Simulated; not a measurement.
# CdSnO2: the cost of one run

Method: DFT PBE, scalar-relativistic, plane waves, PAW.

1 further run of the same task is left out (it didn't finish).

### 1 Starting point

Symmetry: P2_1/m, No. 11, monoclinic system. Conventional cell: a = 5.698 Å, b = 3.511 Å, c = 7.878 Å, α = 90.00°, β = 99.30°, γ = 90.00°. Around Cd (site symmetry m) lie 4 O at 2.14 to 2.29 Å. Around Sn (site symmetry m) lie 3 O at 2.08 to 2.17 Å. O (site symmetry m) is surrounded by 1 Cd at 2.14 Å and 2 Sn at 2.17 Å. O (site symmetry m) is surrounded by 1 Sn at 2.08 Å and 3 Cd at 2.23 to 2.29 Å.

As a file:

```cif
data_structure
_symmetry_space_group_name_H-M 'P 1'
_symmetry_Int_Tables_number 1
_cell_length_a 5.6978
_cell_length_b 3.5110
_cell_length_c 7.8781
_cell_angle_alpha 90.000
_cell_angle_beta 99.298
_cell_angle_gamma 90.000
_cell_volume 155.53
loop_
_atom_site_label
_atom_site_type_symbol
_atom_site_fract_x
_atom_site_fract_y
_atom_site_fract_z
_atom_site_occupancy
Cd1 Cd 0.28137 0.25000 0.38700 1
Cd2 Cd 0.71863 0.75000 0.61300 1
Sn1 Sn 0.26625 0.25000 0.83944 1
Sn2 Sn 0.73375 0.75000 0.16056 1
O1 O 0.09090 0.75000 0.71481 1
O2 O 0.49597 0.25000 0.65902 1
O3 O 0.90910 0.25000 0.28519 1
O4 O 0.50403 0.75000 0.34098 1
```

It is the end of an earlier relaxation with the same method, from a generated guess; it is a trial structure. At a tolerance of 0.02 Å it has space group P2_1/m (No. 11); it has 19.44 Å³/atom, an uncorrected energy of -1.10 eV/atom over the elements.

### 2 Static run: bands, density of states and charges

Contents of input.yaml:

```yaml
crystal:
  lattice:
    - [5.697813318, 0.0, -0.0150583052]
    - [0.0, 3.5109828803, 0.0]
    - [-1.2522554898, 0.0, 7.7779649903]
  atoms:
    - { symbol: Cd, position: [0.2813691929, 0.25, 0.3870015997] }
    - { symbol: Cd, position: [0.7186308071, 0.75, 0.6129984003] }
    - { symbol: Sn, position: [0.266247893, 0.25, 0.839444428] }
    - { symbol: Sn, position: [0.733752107, 0.75, 0.160555572] }
    - { symbol: O, position: [0.0909000228, 0.75, 0.7148102762] }
    - { symbol: O, position: [0.4959742418, 0.25, 0.6590170227] }
    - { symbol: O, position: [0.9090999772, 0.25, 0.2851897238] }
    - { symbol: O, position: [0.5040257582, 0.75, 0.3409829773] }
basis:
  ecutwfc: 420
kpoints:
  mp_grid: { grid: [6, 8, 4] }
  band_path:
    path:
      - [0.0, 0.0, 0.0]
      - [0.0, 0.5, 0.0]
      - [0.0, 0.5, 0.5]
      - [0.0, 0.0, 0.5]
      - [0.0, 0.0, 0.0]
      - [-0.5, 0.0, 0.5]
      - [-0.5, 0.5, 0.5]
      - [0.0, 0.5, 0.0]
      - [-0.5, 0.5, 0.0]
      - [-0.5, 0.0, 0.0]
      - [0.0, 0.0, 0.0]
    npoints: 14
hamiltonian:
  xc: pbe
scf:
  occupations: { method: gaussian, width: 0.02 }
  n_extra_bands: 20
output:
  forces: true
  stress: true
  eigenvalues: true
  populations: true
  dos: { projected: true, de: 0.02, nscf_kmesh: { grid: [9, 12, 6] } }
  bader: true
  write_density: true
  write_potential: true
  elf: true
  volumetric_format: npy
```

The run is started by

```sh
$ dft run input.yaml --threads 1 --pin off --max-ram 2048MiB --backend cpu --events-out ev --progress --plain --runs-dir out
```

**Question.** How long does this run take on 1 thread of Intel Xeon 6975P-C (Granite Rapids), shared host, and how much memory does it need?

About 2.2 min, with a peak of 1.3 GiB.
